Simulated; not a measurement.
**MoOS: the band gap up the ladder of functionals**

An exercise on one series of results from a longer session: the logs are not shown, and one member is left open.

Program: an electronic-structure code. PAW datasets, plane waves. Spin-unpolarised throughout. Whether this structure exists isn't addressed.

**The cell**

The cell was relaxed beforehand with r2SCAN.

In-plane lattice: a = 2.991 Å, b = 2.991 Å, γ = 120.0°; thickness between the outer nuclei 2.76 Å. Around Mo lie 3 O at 2.07 Å and 3 S at 2.37 Å; around O lie 3 Mo at 2.07 Å; around S lie 3 Mo at 2.37 Å.

As a file:

```
CELL_PARAMETERS angstrom
2.99082 0.00000 0.00000
-1.49541 2.59013 0.00000
0.00000 0.00000 29.95237
ATOMIC_POSITIONS crystal
Mo 0.33333 0.66667 0.30583
O 0.66667 0.33333 0.34384
S 0.66667 0.33333 0.25177
```
Periodic in the plane only; c spans the vacuum.

Set-up of the first run:

input.yaml reads:

```yaml
crystal:
  lattice:
    - [2.9908225231, 0.0, 0.0]
    - [-1.4954112615, 2.5901282832, 0.0]
    - [0.0, 0.0, 29.9523716032]
  atoms:
    - { symbol: Mo, position: [0.3333333333, 0.6666666667, 0.3058259058] }
    - { symbol: O, position: [0.6666666667, 0.3333333333, 0.3438353501] }
    - { symbol: S, position: [0.6666666667, 0.3333333333, 0.251769868] }
  periodic: [true, true, false]
kpoints:
  mp_grid: { grid: [12, 12, 1] }
  band_path:
    path:
      - [0, 0, 0]
      - [0.5, 0, 0]
      - [0.3333333333333, 0.3333333333333, 0]
      - [0, 0, 0]
    npoints: 10
hamiltonian:
  xc: pbe
scf:
  occupations: { method: fermi_dirac, width: 0.02 }
  n_extra_bands: 4
output:
  forces: true
  stress: true
  eigenvalues: true
  write_density: true
  write_potential: true
  elf: true
  volumetric_format: npy
```

On the command line:

```console
dft run input.yaml --threads 4 --pin off --max-ram 5529MiB --backend cpu --events-out ev --progress --plain --runs-dir out
```

Among the steps run: PBE bands along the symmetry lines; Single point with r2SCAN; HSE06 at the same geometry; Single point with PBE+SOC; Single point with PBE0; LDA; HSE06+SOC at the same geometry; Hartree-Fock; Single point with r2SCANh.

One of the session's tables, all rows but one given; the rest of the session is left out.

| level | gap (eV) |
| --- | --- |
| PBE | 1.07 |
| r2SCAN | 1.17 |
| HSE06 | 1.62 |
| PBE+SOC | 1.07 |
| PBE0 | 2.30 |
| LDA | ? |
| HSE06+SOC | 1.61 |
| Hartree-Fock | 6.47 |
| r2SCANh | 1.65 |

**Question.** Estimate the row for LDA.

**Answer.** gap (eV): 1.06. In the column «gap (eV)» it is the lowest.

Meshes: PBE 12×12×1, r2SCAN 12×12×1, HSE06 6×6×1, PBE+SOC 12×12×1, PBE0 6×6×1, LDA 12×12×1, HSE06+SOC 6×6×1, Hartree-Fock 6×6×1, r2SCANh 6×6×1

What this shows: The gap runs from 1.06 eV (LDA) to 6.47 eV (Hartree-Fock). PBE reaches 66 % of the HSE06 value, and r2SCAN 72 %. PBE0 lies 0.68 eV above HSE06, which differs from it by screening the long-range exchange.

Limits of these values: Warnings in the runs' records: stress exchange threshold loose, stress scf threshold loose, xc potential rough in thin density.

Run times: 9 timed runs behind this (inputs of 3 atoms) took 3.1 s to 4.1 min of wall time each (median 57 s), on 4 threads of AMD EPYC 7R43 (Zen 3). For example: LDA single point, 3.1 s; PBE band structure, 3.9 s; r2SCAN single point, 6.1 s; HSE06 single point, 57 s; PBE0 single point, 67 s; r2SCANh single point, 75 s. Each time covers all that its run computed. The hosts were shared with other jobs. The program was a development build.
